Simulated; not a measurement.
# SrZn2N2: shifting one sublattice

Aim: for SrZn2N2, map the energy as every N atom is pushed off its site.

Program: an electronic-structure code. Level of theory: DFT PBE, scalar-relativistic, plane waves, PAW. These are calculated values, not measurements.

**1. The structure to begin with**

The structure is trigonal, space group P-3m1 (No. 164). The conventional cell has a = 3.573 Å, b = 3.573 Å, c = 6.279 Å, α = 90.00°, β = 90.00°, γ = 120.00°. Sr (site symmetry -3m) has 6 N at 2.69 Å as nearest neighbours. Around Zn (site symmetry 3m) lie 4 N at 2.15 to 2.23 Å. Around N (site symmetry 3m) lie 4 Zn at 2.15 to 2.23 Å and 3 Sr at 2.69 Å.

Structure file:

```
CELL_PARAMETERS angstrom
3.57324 0.00000 0.00000
-1.78662 3.09451 0.00000
0.00000 0.00000 6.27883
ATOMIC_POSITIONS crystal
Sr 0.00000 0.00000 0.50000
Zn 0.66667 0.33333 0.12911
Zn 0.33333 0.66667 0.87089
N 0.66667 0.33333 0.77465
N 0.33333 0.66667 0.22535
```

It goes back to an entry of the Materials Project, which need not be the stable form.

No relaxation comes first: the listed cell is the starting point.

**2. Zero of energy**

The reference gives a free energy of -10951.5898 eV, pressure -0.69 GPa, largest force 0.015 eV/Å and gap on the mesh 0.44 eV. It was computed beforehand with the settings of the runs below.

**3. Setting up shifting one sublattice**

Every N atom is moved by x along the Cartesian unit vector (-0.664, -0.384, -0.641); the cell and all other atoms stay fixed. Forces below are components along that vector, summed over the moved atoms.

**4. x = -0.500 Å**

Contents of input.yaml:

```yaml
crystal:
  lattice:
    - [3.5732364352, 0.0, 0.0]
    - [-1.7866182176, 3.0945135266, 0.0]
    - [0.0, 0.0, 6.278829]
  atoms:
    - { symbol: Sr, position: [0.0, 0.0, 0.5] }
    - { symbol: Zn, position: [0.6666666667, 0.3333333333, 0.129112] }
    - { symbol: Zn, position: [0.3333333333, 0.6666666667, 0.870888] }
    - { symbol: "N", position: [0.7906354922, 0.3953177461, 0.8257256148] }
    - { symbol: "N", position: [0.4573021589, 0.7286510794, 0.2764196148] }
basis:
  ecutwfc: 420
kpoints:
  mp_grid: { grid: [12, 12, 6] }
hamiltonian:
  xc: pbe
scf:
  occupations: { method: gaussian, width: 0.05 }
output:
  forces: true
  stress: true
  eigenvalues: true
```

**5. Point x = 0.375 Å**

input.yaml, as its differences from that of step 4:

```diff
@@ -9,4 +9,4 @@
     - { symbol: Zn, position: [0.3333333333, 0.6666666667, 0.870888] }
-    - { symbol: "N", position: [0.7906354922, 0.3953177461, 0.8257256148] }
-    - { symbol: "N", position: [0.4573021589, 0.7286510794, 0.2764196148] }
+    - { symbol: "N", position: [0.5736900475, 0.2868450238, 0.7363485389] }
+    - { symbol: "N", position: [0.2403567142, 0.6201783571, 0.1870425389] }
 basis:
```

**6. At x = -0.250 Å**

input.yaml, as its differences from that of step 5:

```diff
@@ -9,4 +9,4 @@
     - { symbol: Zn, position: [0.3333333333, 0.6666666667, 0.870888] }
-    - { symbol: "N", position: [0.5736900475, 0.2868450238, 0.7363485389] }
-    - { symbol: "N", position: [0.2403567142, 0.6201783571, 0.1870425389] }
+    - { symbol: "N", position: [0.7286510794, 0.3643255397, 0.8001893074] }
+    - { symbol: "N", position: [0.3953177461, 0.6976588731, 0.2508833074] }
 basis:
```

(Steps that only read results are left out.)

Q: Predict the outcome of this session.

**Answer**, as computed:

```
                                                        quantity                                       value
force constant along x, from the points at -0.250, 0 and 0.375 Å  10.43 eV/Å² for the 2 moved atoms together
```

The restoring force grows by 10.43 eV/Å per Å near the site for the 2 atoms together, 5.22 on average. The step of 0.38 Å is wide, so anharmonic terms mix in. The undisturbed cell stays the lowest of the sampled points. The gap on the mesh stays between 0.42 and 0.44 eV.

Cost: 4 of the runs behind this (PBE single point; inputs of 5 atoms) took 5.5 to 25 s of wall time each, on one thread (processor not recorded). The program was a development build.
